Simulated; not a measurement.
# C2H7NSSi: molecular dynamics, part 2 of 2

The plan is to follow the molecule's vibrations and see whether its bonds hold. The start is relaxed first. Runs: 57 steps of 0.5 fs at constant energy, with velocities drawn for 700 K; 77 steps of 1 fs under a Langevin thermostat at 1500 K; 107 steps of 0.5 fs under a Nosé-Hoover thermostat at 300 K. SMILES of the start: C=CS[SiH2]N.

UKS PBE0-D4/STO-3G. Earlier steps stand in the parts before.

## Step 9: Snapshots as a file

Extended XYZ, with forces in eV/Å:

```xyz
12
time_fs=10.0 T=627 dE=1.1495
C    -2.107    0.085    1.613    1.428    4.765    0.534
C    -1.040   -0.301    0.900    0.088   -0.082    1.426
S     0.580    0.421    1.218   -1.168   -0.080    0.604
Si    1.635   -0.281   -0.445    1.440   -1.636   -1.300
N     1.245    0.477   -1.975    1.893    0.137    0.054
H    -3.085   -0.182    1.380   -2.243   -1.770   -0.468
H    -2.162    1.120    2.123    0.744   -2.078   -0.345
H    -1.250   -1.229    0.362    1.002   -0.198   -0.734
H     1.445   -1.688   -0.586   -1.160   -0.514   -0.094
H     3.111   -0.496   -0.261   -1.079    1.582   -0.017
H     0.328    0.756   -2.312   -1.466   -0.361    0.379
H     1.814    1.315   -2.162    0.520    0.235   -0.042
12
time_fs=19.0 T=918 dE=0.7424
C    -2.137    0.156    1.583    0.453    1.024   -0.478
C    -1.080   -0.380    0.957    2.100    0.220    0.243
S     0.545    0.397    1.215   -0.864    0.037    0.356
Si    1.658   -0.288   -0.456   -3.016   -1.734   -1.365
N     1.305    0.558   -1.954    1.478   -1.080    1.271
H    -3.117   -0.322    1.423    0.058    0.539    0.604
H    -1.988    1.179    2.094   -0.823   -2.066   -0.717
H    -1.041   -1.345    0.388   -0.571    0.756    0.410
H     1.187   -1.705   -0.606    0.427    0.987    0.070
H     3.034   -0.324   -0.255    1.508    0.304    0.308
H     0.343    0.901   -2.139    0.906    0.523   -0.328
H     2.168    1.033   -2.313   -1.658    0.489   -0.376
12
time_fs=29.0 T=588 dE=1.2339
C    -2.132    0.197    1.477   -2.401   -3.185    0.978
C    -1.026   -0.413    1.053   -0.172   -0.276   -1.435
S     0.488    0.386    1.225    2.023    0.936   -0.149
Si    1.628   -0.326   -0.490    1.550    2.248    1.797
N     1.445    0.614   -1.874   -1.111    2.337   -2.790
H    -3.130   -0.335    1.673    1.638    0.791   -1.048
H    -2.009    1.028    2.105    0.102    2.175    0.859
H    -0.995   -1.346    0.475   -0.505   -0.172    0.195
H     0.996   -1.569   -0.635    0.189   -1.735   -0.273
H     3.091   -0.002   -0.188   -1.480   -1.513   -0.010
H     0.603    1.218   -2.045    0.552   -0.930    0.291
H     2.137    0.872   -2.632   -0.384   -0.679    1.585
12
time_fs=38.0 T=820 dE=0.9476
C    -2.132    0.169    1.475   -1.212   -1.664    1.196
C    -1.011   -0.453    1.063   -2.374    0.997   -0.167
S     0.481    0.385    1.231    1.792    0.278   -0.710
Si    1.598   -0.320   -0.489   -2.568   -1.165   -0.187
N     1.531    0.712   -1.862    0.403   -0.248   -0.719
H    -3.131   -0.324    1.658    1.221    0.200   -0.923
H    -2.080    1.091    2.017    0.253    1.183    0.172
H    -1.158   -1.407    0.582    0.626   -0.893   -0.322
H     1.057   -1.747   -0.720    0.991    1.599    0.175
H     2.914   -0.170   -0.113    2.114   -0.727    0.770
H     0.798    1.410   -1.955   -0.369    0.302   -0.477
H     2.179    0.645   -2.690   -0.878    0.136    1.192
12
time_fs=48.0 T=655 dE=1.3607
C    -2.154    0.118    1.573    1.311    3.085   -0.993
C    -1.097   -0.482    1.037    2.694    1.136    1.127
S     0.518    0.386    1.226   -1.687   -0.953   -0.403
Si    1.546   -0.324   -0.472    2.811    1.611    0.682
N     1.595    0.808   -1.834    0.927   -2.296    2.644
H    -3.050   -0.393    1.393   -2.490   -0.607    0.500
H    -2.118    1.261    1.776   -0.400   -2.568    0.059
H    -1.122   -1.541    0.744    0.093    0.099   -0.266
H     1.318   -1.636   -0.819   -1.534   -1.889   -0.943
H     2.922   -0.682    0.090   -1.088    1.347   -0.805
H     0.965    1.552   -2.056   -1.015    0.913   -0.284
H     2.146    0.445   -2.595    0.379    0.123   -1.319
12
time_fs=58.0 T=670 dE=1.3617
C    -2.212    0.074    1.562    3.236    5.021   -0.930
C    -1.059   -0.439    1.088   -0.394   -1.185    0.598
S     0.523    0.364    1.210   -1.161    0.636    1.024
Si    1.543   -0.318   -0.459   -0.857   -2.919   -2.287
N     1.687    0.839   -1.743    1.253   -0.623    0.649
H    -3.148   -0.347    1.432   -2.480   -1.766    0.038
H    -2.252    1.244    1.714    0.091   -2.899    0.198
H    -1.028   -1.526    0.819   -0.076    0.779   -0.073
H     1.108   -1.681   -1.122   -0.027    2.109    1.163
H     2.777   -0.795    0.067    1.019    0.567    0.041
H     1.111    1.573   -2.110   -1.543    1.240    0.775
H     2.006    0.391   -2.585    0.939   -0.959   -1.196
12
time_fs=67.0 T=854 dE=1.0710
C    -2.234    0.099    1.447   -2.194   -1.514    1.617
C    -1.034   -0.420    1.201   -1.054   -1.506   -1.822
S     0.500    0.350    1.215    1.214    1.524    0.727
Si    1.536   -0.372   -0.496    1.528    1.459    1.765
N     1.820    0.866   -1.693   -0.533    1.502    0.476
H    -3.214   -0.478    1.627    2.030    0.359   -1.043
H    -2.365    1.060    1.872    0.231    1.869    0.293
H    -1.018   -1.437    0.795   -0.084   -0.388    0.209
H     0.785   -1.345   -1.132   -0.708   -2.044   -0.470
H     2.917   -0.640   -0.003   -1.044   -0.607   -0.427
H     1.027    1.590   -1.789    1.139   -1.508   -0.584
H     2.000    0.317   -2.559   -0.525    0.854   -0.742
12
time_fs=77.0 T=473 dE=1.6165
C    -2.288    0.149    1.433    0.885   -7.647   -0.020
C    -1.086   -0.474    1.217    0.267    2.530   -1.137
S     0.497    0.362    1.239    0.085   -0.086   -0.287
Si    1.543   -0.412   -0.515   -1.272   -0.792    0.342
N     1.986    0.922   -1.639   -3.335    1.046   -1.662
H    -3.027   -0.748    1.587    0.400    2.920   -0.514
H    -2.414    1.056    1.911   -0.543    2.804    1.029
H    -1.066   -1.494    0.832   -0.193   -0.420    0.108
H     0.484   -1.377   -1.102    1.859    0.647    0.613
H     2.917   -0.739   -0.153   -0.533   -1.103    0.216
H     0.994    1.418   -1.618    1.753    0.139   -0.117
H     1.854    0.550   -2.664    0.627   -0.037    1.429
```

On run 2: Against a set 1500 K the second half averages 744 K with a spread of 154 K; 100 meV/atom has gone into potential energy, and a thermostat that acts over some 1000 fs has not made it up in 77 fs. The bonds all hold.

## Step 10: Run 3

107 steps of 0.5 fs under a Nosé-Hoover thermostat at 300 K, starting from the last frame of an earlier run, with new velocities.

input.yaml

```yaml
crystal:
  periodic: [false, false, false]
  atoms:
    - { symbol: C, position_ang: [-2.288494, 0.149218, 1.432896] }
    - { symbol: C, position_ang: [-1.086319, -0.473909, 1.216795] }
    - { symbol: S, position_ang: [0.496689, 0.361692, 1.238932] }
    - { symbol: Si, position_ang: [1.542726, -0.412434, -0.515221] }
    - { symbol: "N", position_ang: [1.985548, 0.921715, -1.639165] }
    - { symbol: H, position_ang: [-3.02677, -0.748109, 1.587409] }
    - { symbol: H, position_ang: [-2.414042, 1.055626, 1.911126] }
    - { symbol: H, position_ang: [-1.066262, -1.494189, 0.831838] }
    - { symbol: H, position_ang: [0.484078, -1.377357, -1.101717] }
    - { symbol: H, position_ang: [2.916767, -0.7392, -0.153193] }
    - { symbol: H, position_ang: [0.994412, 1.41808, -1.618038] }
    - { symbol: H, position_ang: [1.854378, 0.550207, -2.664489] }
magnetization:
  spin_polarized: true
basis:
  gaussian: { orbitals: STO-3G }
hamiltonian:
  xc: pbe0
  dispersion: d4
md:
  timestep: 0.5
  n_steps: 107
  ensemble: nvt_nose_hoover
  temperature: 300.0
  initial_velocities: maxwell_boltzmann
  seed: 43549
```

Command:

```
dft run input.yaml --threads 1 --pin off --max-ram 2048MiB --backend cpu --events-out ev --progress --plain --runs-dir out
```

The program printed (excerpt; [...] marks lines left out):

```text
Warning: RAYON_NUM_THREADS=1 ignored (pool sized by the plan → 1); use --threads N
[...]
Functional definition: PBE0
[...]
551 factors; integrals over basis functions are off by at most 2.0e-5 eV
[...]
mean field -22121.95577157 eV, -812.9668798049 hartree, gradient 6.1e-6 eV, S^2 0.000000; 0 other end points of the search recorded, 0 dependent functions left out
[...]
reference -22121.95579088 eV, -812.9668805146 hartree; 28, 28 occupied and 12, 12 virtual orbitals, 551 factors
[...]
md step    39: t =    19.50 fs  T =   729.9 K  F+E_penalty+E_count = -22122.80158680 eV  E_kin = 0.943435 eV  conserved = -22121.80991115 eV  (28 SCF iters, 3 dispersion substeps)
[...]
md step    51: t =    25.50 fs  T =   921.1 K  F+E_penalty+E_count = -22123.09441572 eV  E_kin = 1.190672 eV  conserved = -22121.81227045 eV  (29 SCF iters, 3 dispersion substeps)
md step    52: t =    26.00 fs  T =   850.2 K  F+E_penalty+E_count = -22123.00606423 eV  E_kin = 1.099020 eV  conserved = -22121.81116121 eV  (29 SCF iters, 3 dispersion substeps)
```

## Step 11: More of the same log: dynamics from the last frame of an earlier run

The log, continued (excerpt; [...] marks lines left out):

```text
md step    53: t =    26.50 fs  T =   752.8 K  F+E_penalty+E_count = -22122.88199971 eV  E_kin = 0.973052 eV  conserved = -22121.80898134 eV  (29 SCF iters, 3 dispersion substeps)
[...]
md step    66: t =    33.00 fs  T =   458.7 K  F+E_penalty+E_count = -22122.54335878 eV  E_kin = 0.592971 eV  conserved = -22121.80668182 eV  (30 SCF iters, 3 dispersion substeps)
[...]
Atom 8 at     0.569632    -1.567464    -1.212835 Å, force     1.276440     1.587262     1.255310 eV/Å
Atom 9 at     2.761306    -1.114721    -0.118676 Å, force    -0.435125     0.074550     0.048631 eV/Å
Atom 10 at     1.198234     1.182192    -2.260034 Å, force     0.601486    -0.564488     1.482115 eV/Å
Atom 11 at     2.827050     0.951459    -2.042569 Å, force    -1.414657    -0.679019     1.392521 eV/Å
Dipole moment:     0.154692    -0.336434    -0.424096 e Å
```

Wall time 8.6 min (1 thread of Intel Xeon Platinum 8259CL at 2.50GHz (Skylake/Cascade Lake), shared host); peak memory 0.19 GiB.

## Step 12: Frames and traces

One step in 6; energies are changes from step 0:

```
time (fs)  T (K)  potential energy change (meV/atom)  conserved energy change (meV/atom)
      0.0    300                                 0.0                                0.00
      3.0    567                               -29.0                               -0.24
      6.0   1093                               -86.4                               -0.71
      9.0    853                               -60.4                               -0.02
     12.0    818                               -58.1                               -0.51
     15.0    521                               -26.7                               -0.28
     18.0    555                               -31.0                               -0.06
     21.0    864                               -66.0                               -0.54
     24.0    904                               -72.0                               -0.42
     27.0    655                               -47.0                               -0.15
     30.0    711                               -55.3                               -0.67
     33.0    459                               -29.3                               -0.19
     36.0    656                               -52.6                               -0.50
     39.0    732                               -63.0                               -0.62
     42.0    578                               -48.2                               -0.28
     45.0    566                               -49.3                               -0.49
     48.0    636                               -58.6                               -0.57
     51.0    633                               -60.5                               -0.37
     53.5    608                               -59.8                               -0.47
```

time (fs), T (K) and a bar:
```
      0.0        300 
      2.5        530 #########
      4.5        779 ##################
      7.0       1088 ##############################
      9.5        888 ######################
     11.5        918 ########################
     14.0        445 ######
     16.5        641 #############
     18.5        577 ###########
     21.0        864 #####################
     23.5        859 #####################
     25.5        921 ########################
     28.0        572 ##########
     30.0        711 ################
     32.5        454 ######
     35.0        643 #############
     37.0        630 #############
     39.5        720 ################
     42.0        578 ###########
     44.0        641 #############
     46.5        460 ######
     49.0        715 ################
     51.0        633 #############
     53.5        608 ############
```

## Step 13: Frames from the trajectory

Positions (Å) and forces (eV/Å):

```xyz
12
time_fs=6.5 T=1121 dE=-1.0735
C    -2.241    0.100    1.475    0.144    0.350    0.816
C    -1.067   -0.456    1.143   -0.091   -1.042   -0.438
S     0.493    0.374    1.223    0.260    0.118   -0.409
Si    1.531   -0.427   -0.507    0.794    1.806    1.861
N     1.956    0.949   -1.609   -1.159   -0.364   -0.149
H    -3.112   -0.517    1.660   -0.392   -0.440   -0.418
H    -2.415    1.140    1.805    0.598   -0.260   -0.340
H    -1.071   -1.563    0.885    0.090    1.355    0.292
H     0.605   -1.330   -1.005   -0.842   -1.524   -0.974
H     2.797   -0.987   -0.071   -0.241   -0.290   -0.206
H     1.011    1.463   -1.677    0.840   -0.210   -0.290
H     2.002    0.462   -2.561   -0.002    0.501    0.255
12
time_fs=13.5 T=481 dE=-0.2609
C    -2.198    0.043    1.546    2.231    6.504   -1.324
C    -1.050   -0.437    1.059   -0.630   -1.559    1.368
S     0.492    0.389    1.200    0.143    0.466   -0.133
Si    1.519   -0.428   -0.478   -1.848   -1.898   -1.268
N     1.905    0.959   -1.576    1.734   -1.901    2.509
H    -3.165   -0.336    1.573   -2.072   -1.926    0.153
H    -2.229    1.234    1.581   -0.004   -3.017    0.630
H    -1.024   -1.523    0.945    0.307   -0.370   -0.580
H     0.680   -1.583   -1.134    0.696    2.121    0.728
H     2.584   -1.333   -0.055    0.595    1.128   -0.105
H     1.138    1.562   -1.819   -1.860    0.895   -0.092
H     2.185    0.524   -2.442    0.708   -0.443   -1.888
12
time_fs=20.0 T=807 dE=-0.7129
C    -2.157    0.077    1.568   -0.835   -2.343   -2.368
C    -1.048   -0.472    1.024    0.320    1.006    1.873
S     0.493    0.408    1.177   -0.494    0.128    0.175
Si    1.491   -0.443   -0.462    1.383    1.695   -0.478
N     1.884    0.934   -1.530    1.171   -0.299   -0.623
H    -3.156   -0.485    1.495    1.674    1.243    0.589
H    -2.095    1.142    1.669   -0.692    0.969    0.812
H    -0.915   -1.519    0.808   -0.519   -0.882   -0.488
H     0.764   -1.372   -1.150   -1.951   -1.650   -1.018
H     2.613   -1.268   -0.080    0.560    0.617    0.062
H     1.099    1.535   -1.859   -0.350   -0.331    0.522
H     2.379    0.684   -2.434   -0.265   -0.153    0.943
12
time_fs=27.0 T=655 dE=-0.5644
C    -2.104    0.100    1.527   -3.133   -4.845   -0.570
C    -1.028   -0.505    1.042    1.184    0.463   -0.437
S     0.488    0.429    1.156   -0.441   -0.510    0.407
Si    1.471   -0.450   -0.463    0.100   -1.010   -2.159
N     1.882    0.900   -1.480   -0.428    0.954   -0.974
H    -3.064   -0.519    1.609    1.385    1.185   -0.344
H    -2.181    1.032    1.974    0.361    2.572    1.032
H    -1.016   -1.524    0.543   -0.239    1.251    0.843
H     0.452   -1.362   -1.252    1.712    0.792    1.531
H     2.802   -0.948   -0.104   -0.621   -0.586   -0.074
H     0.959    1.379   -1.757    1.933   -0.416   -0.507
H     2.590    0.791   -2.292   -1.815    0.150    1.252
12
time_fs=33.5 T=493 dE=-0.3991
C    -2.106    0.077    1.501    1.128    2.658    3.836
C    -0.980   -0.495    1.062   -1.953    0.800   -0.856
S     0.478    0.443    1.141    0.745   -0.317    0.553
Si    1.463   -0.461   -0.486    2.273    1.530    1.718
N     1.871    0.881   -1.423   -0.843    2.151   -2.081
H    -3.003   -0.444    1.604   -2.208   -1.465   -0.527
H    -2.119    0.965    2.271    0.437   -1.603   -2.295
H    -1.183   -1.385    0.437    1.065   -0.018    0.219
H     0.531   -1.310   -0.990   -1.442   -2.243   -1.175
H     2.797   -0.872   -0.143   -0.035   -1.032    0.153
H     1.057    1.322   -1.917    0.294   -0.007    0.403
H     2.598    0.845   -2.152    0.538   -0.455    0.051
12
time_fs=40.0 T=684 dE=-0.7009
C    -2.129    0.047    1.549    1.406    0.245    1.177
C    -0.988   -0.454    1.057   -1.591    0.802   -0.321
S     0.477    0.452    1.134    1.067    0.092    0.691
Si    1.472   -0.467   -0.495   -1.289   -2.694    0.850
N     1.854    0.911   -1.419    0.781   -0.384    0.731
H    -3.080   -0.475    1.411   -0.101    0.374    0.408
H    -1.932    0.912    2.237   -1.440   -0.632   -0.730
H    -1.015   -1.301    0.401    0.001   -1.027   -0.520
H     0.520   -1.647   -0.910    1.377    1.926    0.070
H     2.730   -1.128   -0.144   -0.227    0.439   -0.140
H     1.171    1.330   -2.015   -1.623    0.836   -1.023
H     2.680    0.770   -1.970    1.640    0.024   -1.193
12
time_fs=47.0 T=496 dE=-0.5114
C    -2.132    0.002    1.626   -3.433   -2.884   -2.746
C    -1.036   -0.412    1.018    1.848   -0.208   -0.256
S     0.490    0.462    1.137    0.150   -0.196    0.532
Si    1.471   -0.500   -0.489    1.376    2.677    0.747
N     1.866    0.953   -1.448    1.191   -1.436    0.595
H    -3.174   -0.383    1.318    2.019    0.095    0.990
H    -2.180    0.891    2.140    0.142    2.748    1.803
H    -0.875   -1.308    0.402   -1.282   -0.030    0.102
H     0.754   -1.566   -0.935   -2.183   -1.599   -1.338
H     2.648   -1.257   -0.165    0.732    0.663    0.247
H     1.181    1.331   -2.130    0.083   -0.363   -0.191
H     2.801    0.784   -1.899   -0.644    0.534   -0.486
12
time_fs=53.5 T=608 dE=-0.7176
C    -2.177   -0.029    1.667    0.278    1.177   -1.431
C    -1.043   -0.376    0.981   -2.294   -0.875    1.262
S     0.504    0.469    1.145   -0.519   -0.881   -0.172
Si    1.477   -0.514   -0.481    0.016   -0.001   -2.207
N     1.899    0.958   -1.463    0.500    0.099   -2.261
H    -3.145   -0.503    1.443    0.483   -0.523    0.164
H    -2.360    0.953    2.167    0.843   -0.829   -0.035
H    -1.147   -1.359    0.413    0.666    1.416    0.502
H     0.570   -1.567   -1.213    1.276    1.587    1.255
H     2.761   -1.115   -0.119   -0.435    0.075    0.049
H     1.198    1.182   -2.260    0.602   -0.565    1.482
H     2.827    0.952   -2.043   -1.415   -0.679    1.393
```

On run 3: Against a set 300 K the second half averages 613 K with a spread of 73 K; the potential energy of that half lies 51 meV/atom under the start, so the atoms have moved to lower-lying arrangements, and the energy set free heats the cell. The conserved energy strays from its start by at most 0.76 meV/atom, 1.0 % of the mean kinetic energy, so a step of 0.5 fs is short enough over this time. The bonding pattern survives the run.

## Step 14: What came out

This closing draws on all 2 parts.

| quantity | value |
| --- | --- |
| relaxation of the start | 10 moves, 0.651 eV lower |
| run 1: length | 57 steps of 0.5 fs |
| run 1: temperature, first and last step | 700 and 245 K |
| run 1: temperature, second half | mean 425 K, from 245 to 572 K |
| run 1: potential energy, second half | +30 meV/atom from this run's first step |
| run 1: largest change of the total energy | 0.36 meV/atom |
| run 1: bonds formed or broken | 0 |
| run 2: length | 77 steps of 1 fs |
| run 2: temperature, first and last step | 1375 and 473 K |
| run 2: temperature, second half | mean 744 K, from 449 to 1036 K |
| run 2: potential energy, second half | +100 meV/atom from this run's first step |
| run 2: bonds formed or broken | 0 |
| run 3: length | 107 steps of 0.5 fs |
| run 3: temperature, first and last step | 300 and 608 K |
| run 3: temperature, second half | mean 613 K, from 454 to 732 K |
| run 3: potential energy, second half | -51 meV/atom from this run's first step |
| run 3: largest change of the conserved energy | 0.76 meV/atom |
| run 3: bonds formed or broken | 0 |

**Reading.** Mean temperatures of the second halves: 425 K, 744 K, 613 K. No bond formed or broke in any run. 54 fs on 12 atoms is far too short and small for converged averages. The nuclei move classically, without zero-point motion, which matters most for hydrogen. The basis is very small, so the numbers are rough.
